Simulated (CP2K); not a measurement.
# GeTe (SMILES [Ge][Te]): r2SCAN/TZV2P-MOLOPT-SCAN-GTH (core potential)

Aim: the vertical ionisation energy of GeTe at r2SCAN/TZV2P-MOLOPT-SCAN-GTH (core potential), from 2 runs. 

Program for the calculation: CP2K 2026.2.

2 further runs of the same task are left out: 1 that didn't finish, 1 set aside as unsound or not needed.

**1. Starting point**

GeTe: 2 atoms, total charge 0, spin state singlet. SMILES: `[Ge][Te]`. The bond length is the measured one.

Bond lengths: Ge1–Te2 2.340 Å.

**2. The energy at r2SCAN/TZV2P-MOLOPT-SCAN-GTH (core potential)**

File qs.inp:

```
&GLOBAL
  PROJECT_NAME qs
  RUN_TYPE ENERGY
  PRINT_LEVEL MEDIUM
&END
&FORCE_EVAL
  METHOD Quickstep
  &DFT
    BASIS_SET_FILE_NAME BASIS_MOLOPT_UZH
    POTENTIAL_FILE_NAME POTENTIAL_UZH
    &QS
      METHOD GPW
      EPS_DEFAULT 1.0E-10
    &END
    &MGRID
      CUTOFF 550
      REL_CUTOFF 50
      NGRIDS 4
    &END
    &POISSON
      PERIODIC NONE
      POISSON_SOLVER MULTIPOLE
    &END
    &SCF
      SCF_GUESS ATOMIC
      EPS_SCF 1.0E-06
      MAX_SCF 40
      &OT
        MINIMIZER CG
        PRECONDITIONER FULL_SINGLE_INVERSE
      &END
      &OUTER_SCF
        EPS_SCF 1.0E-06
        MAX_SCF 10
      &END
    &END
    &XC
      &XC_FUNCTIONAL
        &MGGA_X_R2SCAN
        &END
        &MGGA_C_R2SCAN
        &END
      &END
    &END
    &PRINT
      &MOMENTS
        PERIODIC F
        REFERENCE COM
        MAX_MOMENT 1
      &END
      &MO_CUBES
        NLUMO 3
        NHOMO -1
        WRITE_CUBE F
      &END
      &HIRSHFELD OFF
      &END
    &END
  &END
  &SUBSYS
    &CELL
      ABC 7 7 9.3
      PERIODIC NONE
    &END
    &COORD
      Ge     3.500000     3.500000     3.479918
      Te     3.500000     3.500000     5.820082
    &END
    &KIND Ge
      BASIS_SET TZV2P-MOLOPT-SCAN-GTH-q4
      POTENTIAL GTH-SCAN-q4
    &END
    &KIND Te
      BASIS_SET TZV2P-MOLOPT-SCAN-GTH-q6
      POTENTIAL GTH-SCAN-q6
    &END
  &END
&END
```

Run with:

```
$ OMP_NUM_THREADS=1 cp2k.psmp -i qs.inp > qs.out 2>&1
```

Output (excerpt; [...] marks lines left out):

```text
CP2K| version string:                                       CP2K version 2026.2
[...]
 GLOBAL| Method name                                                        CP2K
[...]
 GLOBAL| Run type                                                         ENERGY
[...]
 DFT| Spin restricted Kohn-Sham (RKS) calculation                            RKS
 DFT| Multiplicity                                                             1
[...]
 DFT| Charge                                                                   0
[...]
 FUNCTIONAL| MGGA_X_R2SCAN:
[...]
 FUNCTIONAL| MGGA_C_R2SCAN:
[...]
 QS| Method:                                                                 GPW
[...]
 QS| Density cutoff [a.u.]:                                                275.0
[...]
 QS| Relative density cutoff [a.u.]:                                        25.0
[...]
                             - Atoms:                                          2
[...]
                             - Spherical basis functions:                     58
[...]
 Number of electrons:                                                         10
[...]
     1 OT CG       0.80E-01    1.2     0.12416665       -11.6097038031 -1.16E+01
[...]
    27 OT CG       0.12E+00    1.3     0.00000074       -12.1006144356 -1.85E-11
  *** SCF run converged in    27 steps ***
[...]
  Overlap energy of the core charge distribution:               0.00000007011929
  Self energy of the core charge distribution:                -26.30836093967729
  Core Hamiltonian energy:                                      5.41723829141518
  Hartree energy:                                              11.63857650589582
  Exchange-correlation energy:                                 -2.84806836332174
  Total energy:                                               -12.10061443556873
[...]
                     Mulliken Population Analysis
 #  Atom  Element  Kind  Atomic population                           Net charge
       1     Ge       1          3.968915                              0.031085
       2     Te       2          6.031085                             -0.031085
 # Total charge                             10.000000                 -0.000000
[...]
  Dipole moment [Debye]
    X=  0.3443243E-05 Y=  0.1042758E-06 Z= -0.9197751E+00  Total=      0.9197751
[...]
 HOMO - LUMO gap [eV] :    3.145365
 ENERGY| Total FORCE_EVAL ( QS ) energy [hartree]            -12.100614435568733
[...]
```

Run time: 59 s. Hardware: 1 thread of Arm Neoverse V1, shared host; peak memory 0.64 GiB.

**3. The doublet cation at the same level**

File run.inp:

```
&GLOBAL
   PROJECT run
   RUN_TYPE ENERGY
   PRINT_LEVEL MEDIUM
&END GLOBAL
&FORCE_EVAL
   METHOD QUICKSTEP
   &DFT
      BASIS_SET_FILE_NAME BASIS_MOLOPT_UZH
      POTENTIAL_FILE_NAME POTENTIAL_UZH
      CHARGE 1
      MULTIPLICITY 2
      UNRESTRICTED_KOHN_SHAM T
      &QS
         METHOD GPW
         EPS_DEFAULT 1.0E-10
      &END QS
      &MGRID
         CUTOFF 550
         REL_CUTOFF 50
         NGRIDS 4
      &END MGRID
      &POISSON
         PERIODIC NONE
         POISSON_SOLVER MULTIPOLE
      &END POISSON
      &SCF
         SCF_GUESS ATOMIC
         EPS_SCF 1.0E-06
         MAX_SCF 40
         &OT
            MINIMIZER CG
            PRECONDITIONER FULL_ALL
         &END OT
         &OUTER_SCF
            EPS_SCF 1.0E-06
            MAX_SCF 10
         &END OUTER_SCF
      &END SCF
      &XC
         &XC_FUNCTIONAL
            &MGGA_X_R2SCAN
            &END MGGA_X_R2SCAN
            &MGGA_C_R2SCAN
            &END MGGA_C_R2SCAN
         &END XC_FUNCTIONAL
      &END XC
      &PRINT
         &MOMENTS
            PERIODIC F
            REFERENCE COM
            MAX_MOMENT 1
         &END MOMENTS
         &MO_CUBES
            NLUMO 5
            NHOMO -1
            WRITE_CUBE F
         &END MO_CUBES
         &HIRSHFELD OFF
         &END HIRSHFELD
      &END PRINT
   &END DFT
   &SUBSYS
      &CELL
         ABC 7 7 9.3
         PERIODIC NONE
      &END CELL
      &COORD
         UNIT bohr
         Ge     0.0000000     0.0000000     0.0000000
         Te     0.0000000     0.0000000     4.4222709
      &END COORD
      &TOPOLOGY
         &CENTER_COORDINATES
         &END CENTER_COORDINATES
      &END TOPOLOGY
      &KIND Ge
         BASIS_SET TZV2P-MOLOPT-SCAN-GTH-q4
         POTENTIAL GTH-SCAN-q4
      &END KIND
      &KIND Te
         BASIS_SET TZV2P-MOLOPT-SCAN-GTH-q6
         POTENTIAL GTH-SCAN-q6
      &END KIND
   &END SUBSYS
&END FORCE_EVAL
```

Run with:

```
$ OMP_NUM_THREADS=1 cp2k.psmp -i run.inp > run.out 2>&1
```

Output (excerpt; [...] marks lines left out):

```text
CP2K| version string:                                       CP2K version 2026.2
[...]
 GLOBAL| Method name                                                        CP2K
[...]
 GLOBAL| Run type                                                         ENERGY
[...]
 DFT| Spin unrestricted (spin-polarized) Kohn-Sham calculation               UKS
 DFT| Multiplicity                                                             2
[...]
 DFT| Charge                                                                   1
[...]
 FUNCTIONAL| MGGA_X_R2SCAN:
[...]
 FUNCTIONAL| MGGA_C_R2SCAN:
[...]
 QS| Method:                                                                 GPW
[...]
 QS| Density cutoff [a.u.]:                                                275.0
[...]
 QS| Relative density cutoff [a.u.]:                                        25.0
[...]
                             - Atoms:                                          2
[...]
                             - Spherical basis functions:                     58
[...]
 Number of electrons:                                                          5
[...]
     1 OT CG       0.15E+00    2.4     0.06484032       -11.3612603304 -1.14E+01
[...]
    15 OT CG       0.36E+00    2.8     0.00000077       -11.7716471410 -2.82E-10
  *** SCF run converged in    15 steps ***
[...]
  Overlap energy of the core charge distribution:               0.00000007011830
  Self energy of the core charge distribution:                -26.30836093967729
  Core Hamiltonian energy:                                      5.27597172813039
  Hartree energy:                                              11.87232856348894
  Exchange-correlation energy:                                 -2.61158656308853
  Total energy:                                               -11.77164714102819
[...]
                     Mulliken Population Analysis
 #  Atom  Element  Kind  Atomic population (alpha,beta) Net charge  Spin moment
       1     Ge       1         1.750892     1.671902     0.577205     0.078990
       2     Te       2         3.249108     2.328098     0.422795     0.921010
 # Total charge and spin        5.000000     4.000000     1.000000     1.000000
[...]
  Dipole moment [Debye]
    X= -0.9927078E-05 Y=  0.2486772E-04 Z= -0.1735558E+01  Total=      1.7355577
[...]
 HOMO - LUMO gap [eV] :    0.809701
 ENERGY| Total FORCE_EVAL ( QS ) energy [hartree]            -11.771647141028188
[...]
```

Run time: 4 min. Hardware: 1 thread of Arm Neoverse V1, shared host; peak memory 0.83 GiB.

**4. Outcome**

At r2SCAN/TZV2P-MOLOPT-SCAN-GTH (core potential):

```
                                          quantity         value
                        singlet GeTe: total energy  -12.10061 Eh
                       singlet GeTe: dipole moment        0.92 D
                         singlet GeTe: HOMO energy      -6.07 eV
                         singlet GeTe: LUMO energy      -2.93 eV
                       singlet GeTe: HOMO–LUMO gap       3.15 eV
                      doublet cation: total energy  -11.77165 Eh
doublet cation: HOMO energy (highest over α and β)     -12.46 eV
 doublet cation: LUMO energy (lowest over α and β)     -11.65 eV
                              doublet cation: ⟨S²⟩         0.762
vertical ionisation energy (to the doublet cation)      8.952 eV
```

The vertical ionisation energy comes to 8.95 eV (864 kJ/mol). The negative HOMO energy of the first species, 6.07 eV, lies 2.88 eV below that difference.
